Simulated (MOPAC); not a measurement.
# CH4AlSe (SMILES [CH3][Al][SeH]) at PM6

Aim: the vertical ionisation energy of CH4AlSe at PM6, from 2 runs. 

The results are computed with MOPAC 23.2.5.

9 further runs of the same task are left out: 9 set aside as unsound or not needed.

**1. Starting point**

CH4AlSe has 7 atoms, charge 0, and is taken as a doublet. As SMILES, `[CH3][Al][SeH]`. Geometry: optimised at PM6. This is one conformer, not always the lowest.

Bond lengths: C1–Al2 1.948 Å, Al2–Se3 2.352 Å, C1–H4 1.094 Å, C1–H5 1.094 Å, C1–H6 1.092 Å, Se3–H7 1.474 Å. Angles: C1–Al2–Se3 124.4°, Al2–C1–H4 109.1°, Al2–C1–H5 109.1°, Al2–C1–H6 110.8°, Al2–Se3–H7 90.3°, H4–C1–H5 109.2°, H4–C1–H6 109.3°, H5–C1–H6 109.3°.

**2. Vibrational wavenumbers at PM6**

File calc.mop:

```
PM6 FORCE THERMO(298,398,100) AUX(PRECISION=6) T=10M THREADS=1
PM6 frequencies

C     -1.264906 1     0.367115 1    -0.310131 1
Al     0.191284 1    -0.474388 1     0.672955 1
Se     2.454347 1    -0.377723 1     0.038497 1
H     -1.299808 1    -0.046813 1    -1.322521 1
H     -1.082023 1     1.444423 1    -0.368860 1
H     -2.220880 1     0.189007 1     0.186451 1
H      2.824678 1    -1.191130 1     1.210490 1
```

Launch:

```console
$ mopac calc.mop
```

calc.out:

```text
MOPAC v23.2.5
PM6 CALCULATION RESULTS

 *  PM6        - The PM6 Hamiltonian to be used
 *  FORCE      - FORCE CALCULATION SPECIFIED
 *  THREADS=1  - MULTI-THREADING NOT USED
 *  AUX        - OUTPUT AUXILIARY INFORMATION
 *  THERMO     - THERMODYNAMIC QUANTITIES TO BE CALCULATED
PM6 FORCE THERMO(298,398,100) AUX(PRECISION=6) T=10M THREADS=1
 PM6 frequencies

   ATOM   CHEMICAL          X               Y               Z
  NUMBER   SYMBOL      (ANGSTROMS)     (ANGSTROMS)     (ANGSTROMS)

     1       C         -1.26490600  *   0.36711500  *  -0.31013100  *
     2      Al          0.19128400  *  -0.47438800  *   0.67295500  *
     3      Se          2.45434700  *  -0.37772300  *   0.03849700  *
     4       H         -1.29980800  *  -0.04681300  *  -1.32252100  *
     5       H         -1.08202300  *   1.44442300  *  -0.36886000  *
     6       H         -2.22088000  *   0.18900700  *   0.18645100  *
     7       H          2.82467800  *  -1.19113000  *   1.21049000  *

          CARTESIAN COORDINATES

    NO.       ATOM           X           Y           Z

     1         C         -1.2649      0.3671     -0.3101
     2        Al          0.1913     -0.4744      0.6730
     3        Se          2.4543     -0.3777      0.0385
     4         H         -1.2998     -0.0468     -1.3225
     5         H         -1.0820      1.4444     -0.3689
     6         H         -2.2209      0.1890      0.1865
     7         H          2.8247     -1.1911      1.2105

           Empirical Formula: C H4 Al Se  =     7 atoms

      MOLECULAR POINT GROUP   :   Cs

          UHF CALCULATION, NO. OF ALPHA ELECTRONS =    9
                           NO. OF BETA  ELECTRONS =    8

          HEAT OF FORMATION =      19.715390 KCALS/MOLE

          CARTESIAN COORDINATE DERIVATIVES

   NUMBER  ATOM         X            Y            Z

     1       C     -0.000860    -0.000264    -0.001869
     2      Al      0.003007    -0.001138    -0.000974
     3      Se      0.001441    -0.000090     0.001125
     4       H     -0.000337     0.000169    -0.002709
     5       H     -0.000871     0.001925     0.003856
     6       H     -0.001124    -0.001607     0.000906
     7       H     -0.001257     0.001006    -0.000335

 DIPOLE           X         Y         Z       TOTAL
 POINT-CHG.    -0.109    -2.050    -0.001     2.053
 HYBRID        -0.346     0.075    -0.000     0.354
 SUM           -0.454    -1.975    -0.001     2.027

          GRADIENT NORM =   0.00729

          MOLECULAR WEIGHT =  121.98

          ROTATIONAL CONSTANTS IN CM(-1)

          A =    0.79020201   B =    0.06857119   C =    0.06386221

           PRINCIPAL MOMENTS OF INERTIA IN UNITS OF 10**(-40)*GRAM-CM**2

          A =       35.4248   B =      408.2290   C =      438.3305

          ORIENTATION OF MOLECULE IN FORCE CALCULATION

    NO.       ATOM         X         Y         Z

     1          C      -2.5806   -1.2654    0.0000
     2         Al      -0.6326   -1.2654    0.0000
     3         Se       0.6971    0.6750    0.0000
     4          H      -2.9388   -0.7503   -0.8966
     5          H      -2.9389   -0.7338    0.8868
     6          H      -2.9677   -2.2864    0.0093
     7          H       1.9168   -0.1526   -0.0005

    FIRST DERIVATIVES WILL BE USED IN THE CALCULATION OF SECOND DERIVATIVES

          ESTIMATED TIME TO COMPLETE CALCULATION =        0.16 SECONDS

    FOR POINT-GROUP Cs   THERE ARE   2 UNIQUE SYMMETRY FUNCTIONS.

 STEP:   1 TIME =     0.00 SECS, INTEGRAL =      0.00 TIME LEFT:    600.00
 STEP:   2 TIME =     0.00 SECS, INTEGRAL =      0.01 TIME LEFT:    599.99
 STEP:   3 TIME =     0.00 SECS, INTEGRAL =      0.01 TIME LEFT:    599.99
 STEP:   4 TIME =     0.00 SECS, INTEGRAL =      0.02 TIME LEFT:    599.98
 STEP:   5 TIME =     0.00 SECS, INTEGRAL =      0.02 TIME LEFT:    599.98
 STEP:   6 TIME =     0.01 SECS, INTEGRAL =      0.02 TIME LEFT:    599.98
 STEP:   7 TIME =     0.00 SECS, INTEGRAL =      0.03 TIME LEFT:    599.97
 STEP:   8 TIME =     0.00 SECS, INTEGRAL =      0.03 TIME LEFT:    599.97
 STEP:   9 TIME =     0.00 SECS, INTEGRAL =      0.04 TIME LEFT:    599.96
 STEP:  10 TIME =     0.00 SECS, INTEGRAL =      0.04 TIME LEFT:    599.96
 STEP:  11 TIME =     0.00 SECS, INTEGRAL =      0.04 TIME LEFT:    599.96
 STEP:  12 TIME =     0.00 SECS, INTEGRAL =      0.05 TIME LEFT:    599.95
 STEP:  13                       INTEGRAL =      0.05 TIME LEFT:    599.95
 STEP:  14                       INTEGRAL =      0.05 TIME LEFT:    599.95
 STEP:  15                       INTEGRAL =      0.05 TIME LEFT:    599.95
 STEP:  16 TIME =     0.00 SECS, INTEGRAL =      0.05 TIME LEFT:    599.95
 STEP:  17 TIME =     0.00 SECS, INTEGRAL =      0.05 TIME LEFT:    599.95
 STEP:  18 TIME =     0.00 SECS, INTEGRAL =      0.06 TIME LEFT:    599.94
 STEP:  19 TIME =     0.00 SECS, INTEGRAL =      0.06 TIME LEFT:    599.94
 STEP:  20 TIME =     0.00 SECS, INTEGRAL =      0.06 TIME LEFT:    599.94
 STEP:  21 TIME =     0.00 SECS, INTEGRAL =      0.07 TIME LEFT:    599.93

(To convert to Hartree/Bohr^2, multiply by (10^(-21) x N x a0^2)/(4.184 x 627.51) =  0.0642)

           FORCE MATRIX IN MILLIDYNES/ANGSTROM

                  C  1      Al  2      Se  3       H  4       H  5       H  6
 ------------------------------------------------------------------------------
     C    1  10.050201
    Al    2   3.234178   6.263443
    Se    3   0.177530   3.113023   5.177375
     H    4   3.541763   0.534246   0.028458   4.227640
     H    5   3.541299   0.534030   0.028903   0.441168   4.227640
     H    6   3.574966   0.518273   0.033757   0.442774   0.442688   4.262066
     H    7   0.051969   0.293174   3.612904   0.005021   0.005111   0.009815

                  H  7
 ------------------
     H    7   3.628453

          HEAT OF FORMATION =      19.715390 KCALS/MOLE

          ZERO POINT ENERGY      26.861 KCAL/MOL

           NORMAL COORDINATE ANALYSIS (Total motion = 1 Angstrom)

   Root No.       1         2         3         4         5         6         7         8

                 1 A"      1 A'      2 A"      2 A'      3 A'      3 A"      4 A'      5 A'

                  88.2     152.0     188.3     480.8     779.7     859.6     885.7     916.0

   x  C    1    0.0000    0.0626    0.0000    0.1265   -0.0312    0.0000    0.1728    0.0246
   y  C    1    0.0000    0.1362   -0.0000    0.0177    0.0114   -0.0001   -0.0184    0.0607
   z  C    1    0.0170    0.0000    0.0367   -0.0001   -0.0000   -0.0647    0.0000   -0.0002
   x Al    2    0.0000    0.0621    0.0000    0.0732    0.0063    0.0000   -0.1094   -0.0128
[... 15 lines of this table left out ...]
   y  H    7    0.0000    0.0783   -0.0000   -0.1546    0.5650    0.0001    0.1539   -0.0635
   z  H    7   -0.0385   -0.0000    0.7352    0.0001    0.0001   -0.0105   -0.0000    0.0002

   Root No.       9        10        11        12        13        14        15

                 6 A'      4 A"      7 A'      8 A'      5 A"      9 A'     10 A'

                1237.1    1253.2    1280.2    2481.4    2698.3    2706.4    2782.6

   x  C    1    0.0160   -0.0000   -0.0712    0.0002   -0.0000    0.0006   -0.0220
   y  C    1   -0.0486    0.0000   -0.0072    0.0002    0.0000   -0.0489   -0.0034
   z  C    1   -0.0000   -0.0440   -0.0001    0.0000   -0.0561   -0.0001    0.0001
   x Al    2    0.0004   -0.0000    0.0008   -0.0010   -0.0000    0.0003   -0.0023
[... 15 lines of this table left out ...]
   y  H    7    0.0008   -0.0000    0.0001   -0.5428   -0.0000    0.0005   -0.0000
   z  H    7    0.0001    0.0005    0.0002   -0.0001    0.0001    0.0001   -0.0004

           MASS-WEIGHTED COORDINATE ANALYSIS (NORMAL COORDINATES)

   Root No.       1         2         3         4         5         6         7         8

                 1 A"      1 A'      2 A"      2 A'      3 A'      3 A"      4 A'      5 A'

                  88.2     152.0     188.3     480.8     779.7     859.6     885.7     916.0

   x  C    1    0.0000    0.2538    0.0000    0.3030   -0.1497    0.0002    0.6560    0.1469
   y  C    1    0.0000    0.5522   -0.0000    0.0424    0.0547   -0.0004   -0.0699    0.3620
   z  C    1    0.1064    0.0002    0.1633   -0.0001   -0.0002   -0.3628    0.0001   -0.0009
   x Al    2    0.0000    0.3774    0.0000    0.2630    0.0455    0.0002   -0.6228   -0.1146
[... 15 lines of this table left out ...]
   y  H    7    0.0000    0.0920   -0.0000   -0.1072    0.7845    0.0001    0.1693   -0.1098
   z  H    7   -0.0697   -0.0000    0.9479    0.0001    0.0001   -0.0171   -0.0000    0.0004

   Root No.       9        10        11        12        13        14        15

                 6 A'      4 A"      7 A'      8 A'      5 A"      9 A'     10 A'

                1237.1    1253.2    1280.2    2481.4    2698.3    2706.4    2782.6

   x  C    1    0.0866   -0.0001   -0.4157    0.0006   -0.0001    0.0034   -0.1335
   y  C    1   -0.2631    0.0001   -0.0419    0.0006    0.0001   -0.2855   -0.0207
   z  C    1   -0.0003   -0.2574   -0.0003    0.0000   -0.2867   -0.0004    0.0008
   x Al    2    0.0030   -0.0001    0.0073   -0.0050   -0.0001    0.0024   -0.0204
[... 15 lines of this table left out ...]
   y  H    7    0.0013   -0.0000    0.0002   -0.5492   -0.0000    0.0008   -0.0000
   z  H    7    0.0001    0.0008    0.0003   -0.0001    0.0001    0.0002   -0.0007

          DESCRIPTION OF VIBRATIONS

 VIBRATION          1    1A"         ATOM PAIR     ENERGY CONTRIBUTION    RADIAL
 FREQUENCY            88.17         C 1 -- H 6         +33.9% (604.7%)      0.0%
 TRANSITION DIPOLE   0.0715         C 1 -- H 5         +32.3% (590.1%)      0.9%
 TRAVEL (Ang.)       0.0000         C 1 -- H 4         +32.3% (590.1%)      1.2%
 REDUCED MASS        0.4039         C 1 -- Al2          +1.3% (120.0%)      0.0%
 EFFECTIVE MASS     11.8088
 FORCE CONSTANT      0.0019

 VIBRATION          2    1A'         ATOM PAIR     ENERGY CONTRIBUTION    RADIAL
 FREQUENCY           152.01         C 1 -- Al2         +28.3% (376.6%)      1.6%
 TRANSITION DIPOLE   0.2889         C 1 -- H 4         +24.7% (351.5%)     12.3%
 TRAVEL (Ang.)       0.2864         C 1 -- H 5         +24.7% (351.5%)     13.4%
 REDUCED MASS        5.4067         C 1 -- H 6         +16.6% (288.1%)     83.5%
 EFFECTIVE MASS    130.6612
 FORCE CONSTANT      0.0736

 VIBRATION          3    2A"         ATOM PAIR     ENERGY CONTRIBUTION    RADIAL
 FREQUENCY           188.27         Se3 -- H 7         +27.1% ( 91.3%)      0.0%
 TRANSITION DIPOLE   0.2913         C 1 -- Al2         +21.7% ( 81.7%)      0.0%
 TRAVEL (Ang.)       0.6335         C 1 -- H 6         +17.9% ( 74.2%)      0.0%
 REDUCED MASS        0.8925         C 1 -- H 5         +16.2% ( 70.6%)     79.8%
 EFFECTIVE MASS      6.0808         C 1 -- H 4         +16.2% ( 70.6%)     81.0%
 FORCE CONSTANT      0.0186

 VIBRATION          4    2A'         ATOM PAIR     ENERGY CONTRIBUTION    RADIAL
 FREQUENCY           480.82         Al2 -- Se3         +37.2% (103.3%)     97.9%
 TRANSITION DIPOLE   2.0225         C 1 -- Al2         +25.2% ( 85.1%)      0.3%
 TRAVEL (Ang.)       0.0972         C 1 -- H 6         +12.2% ( 59.1%)     65.0%
 REDUCED MASS       14.8440         C 1 -- H 4         +11.1% ( 56.5%)      4.0%
 EFFECTIVE MASS     38.7787         C 1 -- H 5         +11.1% ( 56.5%)      3.9%
 FORCE CONSTANT      2.0219

 VIBRATION          5    3A'         ATOM PAIR     ENERGY CONTRIBUTION    RADIAL
 FREQUENCY           779.68         Se3 -- H 7         +81.2% ( 96.0%)      0.5%
 TRANSITION DIPOLE   0.4931         C 1 -- H 6          +5.9% ( 25.9%)      0.0%
 TRAVEL (Ang.)       0.3161         C 1 -- Al2          +3.9% ( 21.1%)     96.0%
 REDUCED MASS        0.8653         C 1 -- H 5          +3.9% ( 21.1%)     35.9%
 EFFECTIVE MASS      2.2991
 FORCE CONSTANT      0.3099

 VIBRATION          6    3A"         ATOM PAIR     ENERGY CONTRIBUTION    RADIAL
 FREQUENCY           859.58         C 1 -- H 4         +38.7% ( 81.8%)      9.6%
 TRANSITION DIPOLE   0.6061         C 1 -- H 5         +38.7% ( 81.8%)      9.3%
 TRAVEL (Ang.)       0.3784         C 1 -- H 6         +14.2% ( 49.6%)      0.0%
 REDUCED MASS        0.5477         C 1 -- Al2          +8.4% ( 38.2%)      0.0%
 EFFECTIVE MASS      2.7163
 FORCE CONSTANT      0.2384

 VIBRATION          7    4A'         ATOM PAIR     ENERGY CONTRIBUTION    RADIAL
 FREQUENCY           885.71         C 1 -- Al2         +39.5% ( 97.0%)     99.9%
 TRANSITION DIPOLE   1.8220         C 1 -- H 6         +17.6% ( 64.9%)      4.8%
 TRAVEL (Ang.)       0.1094         C 1 -- H 5         +17.2% ( 64.0%)     22.8%
 REDUCED MASS        6.3586         C 1 -- H 4         +17.2% ( 64.0%)     22.5%
 EFFECTIVE MASS     15.5508
 FORCE CONSTANT      2.9390

 VIBRATION          8    5A'         ATOM PAIR     ENERGY CONTRIBUTION    RADIAL
 FREQUENCY           916.02         C 1 -- H 6         +43.6% ( 85.1%)     17.3%
 TRANSITION DIPOLE   0.9053         C 1 -- H 5         +21.4% ( 59.6%)      2.6%
 TRAVEL (Ang.)       0.3312         C 1 -- H 4         +21.4% ( 59.6%)      2.3%
 REDUCED MASS        0.6710         C 1 -- Al2         +11.5% ( 43.7%)     17.4%
 EFFECTIVE MASS      3.8532
 FORCE CONSTANT      0.3317

 VIBRATION          9    6A'         ATOM PAIR     ENERGY CONTRIBUTION    RADIAL
 FREQUENCY          1237.07         C 1 -- H 5         +45.0% ( 59.0%)      2.5%
 TRANSITION DIPOLE   0.6486         C 1 -- H 4         +45.0% ( 59.0%)      2.0%
 TRAVEL (Ang.)       0.3360         C 1 -- Al2          +5.3% ( 20.3%)      9.2%
 REDUCED MASS        0.4828         C 1 -- H 6          +4.7% ( 19.1%)     96.1%
 EFFECTIVE MASS      1.6366
 FORCE CONSTANT      0.4353

 VIBRATION         10    4A"         ATOM PAIR     ENERGY CONTRIBUTION    RADIAL
 FREQUENCY          1253.20         C 1 -- H 6         +55.4% ( 64.4%)      0.0%
 TRANSITION DIPOLE   0.5905         C 1 -- H 5         +20.1% ( 38.7%)     10.1%
 TRAVEL (Ang.)       0.3536         C 1 -- H 4         +20.1% ( 38.7%)     11.1%
 REDUCED MASS        0.4304         C 1 -- Al2          +4.5% ( 18.4%)      0.0%
 EFFECTIVE MASS      1.5361
 FORCE CONSTANT      0.3983

 VIBRATION         11    7A'         ATOM PAIR     ENERGY CONTRIBUTION    RADIAL
 FREQUENCY          1280.19         C 1 -- H 6         +35.7% ( 60.9%)      2.5%
 TRANSITION DIPOLE   0.9927         C 1 -- H 4         +27.8% ( 53.8%)      1.1%
 TRAVEL (Ang.)       0.2957         C 1 -- H 5         +27.8% ( 53.7%)      1.0%
 REDUCED MASS        0.6023         C 1 -- Al2          +8.6% ( 29.9%)     99.0%
 EFFECTIVE MASS      2.4182
 FORCE CONSTANT      0.5816

 VIBRATION         12    8A'         ATOM PAIR     ENERGY CONTRIBUTION    RADIAL
 FREQUENCY          2481.40         Se3 -- H 7        +100.0% (100.0%)    100.0%
 TRANSITION DIPOLE   0.8323
 TRAVEL (Ang.)       0.1653
 REDUCED MASS        0.9951
 EFFECTIVE MASS      1.2164
 FORCE CONSTANT      3.6099

 VIBRATION         13    5A"         ATOM PAIR     ENERGY CONTRIBUTION    RADIAL
 FREQUENCY          2698.28         C 1 -- H 5         +49.2% ( 72.2%)     97.5%
 TRANSITION DIPOLE   0.6908         C 1 -- H 4         +49.2% ( 72.1%)     98.0%
 TRAVEL (Ang.)       0.2227         C 1 -- Al2          +0.9% (  9.5%)      0.0%
 REDUCED MASS        0.5039         C 1 -- H 6          +0.8% (  9.2%)      0.0%
 EFFECTIVE MASS      1.4694
 FORCE CONSTANT      2.1614

 VIBRATION         14    9A'         ATOM PAIR     ENERGY CONTRIBUTION    RADIAL
 FREQUENCY          2706.42         C 1 -- H 6         +58.4% ( 78.6%)     99.4%
 TRANSITION DIPOLE   0.6676         C 1 -- H 4         +20.4% ( 46.5%)     87.6%
 TRAVEL (Ang.)       0.2366         C 1 -- H 5         +20.4% ( 46.4%)     88.8%
 REDUCED MASS        0.4449         C 1 -- Al2          +0.9% (  9.6%)      0.0%
 EFFECTIVE MASS      1.4680
 FORCE CONSTANT      1.9202

 VIBRATION         15   10A'         ATOM PAIR     ENERGY CONTRIBUTION    RADIAL
 FREQUENCY          2782.56         C 1 -- H 6         +41.2% ( 61.8%)     97.4%
 TRANSITION DIPOLE   0.7746         C 1 -- H 4         +29.3% ( 52.1%)     95.4%
 TRAVEL (Ang.)       0.2689         C 1 -- H 5         +29.3% ( 52.1%)     95.3%
 REDUCED MASS        0.3352         C 1 -- Al2          +0.2% (  4.2%)     97.1%
 EFFECTIVE MASS      1.1118
 FORCE CONSTANT      1.5292

      SYMMETRY NUMBER FOR POINT-GROUP Cs  =  1

          SYSTEM IS A GROUND STATE

 PM6 frequencies

          MOLECULE IS NOT LINEAR

          THERE ARE 15 GENUINE VIBRATIONS IN THIS SYSTEM
          THIS THERMODYNAMICS CALCULATION IS LIMITED TO
          MOLECULES WHICH HAVE NO INTERNAL ROTATIONS

                    CALCULATED THERMODYNAMIC PROPERTIES
                                          *
   TEMP. (K)   PARTITION FUNCTION   H.O.F.    ENTHALPY  HEAT CAPACITY ENTROPY
                                   KCAL/MOL   CAL/MOLE    CAL/K/MOL  CAL/K/MOL

 298.00  VIB.     0.1108D+02                  1574.0665     9.7592    10.0608
         ROT.     0.8981D+05                   888.2803     2.9808    25.6459
         INT.     0.9947D+06                  2462.3468    12.7400    35.7067
         TRA.     0.1303D+28                  1480.4672     4.9680    40.3081
         TOT.                       19.715    3942.8140    17.7080    76.0148

[... 9 lines of this table left out ...]
         TRA.     0.2010D+28                  1977.2682     4.9680    41.7457
         TOT.                       21.628    5855.1980    20.4750    81.5291

   *: NOTE: HEATS OF FORMATION ARE RELATIVE TO THE
            ELEMENTS IN THEIR STANDARD STATE AT 298K
              (=  Standard Enthalpy of Formation).

            Hvib:  Zero-point energy is not included.
                   frequencies of less than zero cm-1 are not included.
            Hrot = (3/2)RT
            Htra = (3/2)RT + pV = (5/2)RT

            Heat capacity is Cp, not Cv

           FORCE CONSTANT IN CARTESIAN COORDINATES (Millidynes/A)

    ATOM   CHEMICAL       X               Y               Z
   NUMBER   SYMBOL  FORCE CONSTANT  FORCE CONSTANT  FORCE CONSTANT

      1       C        5.838436        5.893250        5.670273
      2      Al        5.404822        2.662472        0.247790
      3      Se        3.456339        3.836051        0.010553
      4       H        1.021625        1.325315        2.899864
      5       H        1.021532        1.325127        2.900146
      6       H        1.122622        3.677756        0.539372
      7       H        2.619108        1.346098        0.019333

 *                    *
 * JOB ENDED NORMALLY *
 *                    *

 TOTAL JOB TIME:             0.07 SECONDS

 == MOPAC DONE ==
```

Wall time 0.1 s (1 thread of Intel Xeon 6975P-C (Granite Rapids), shared host).

[end of part 1 of 2]
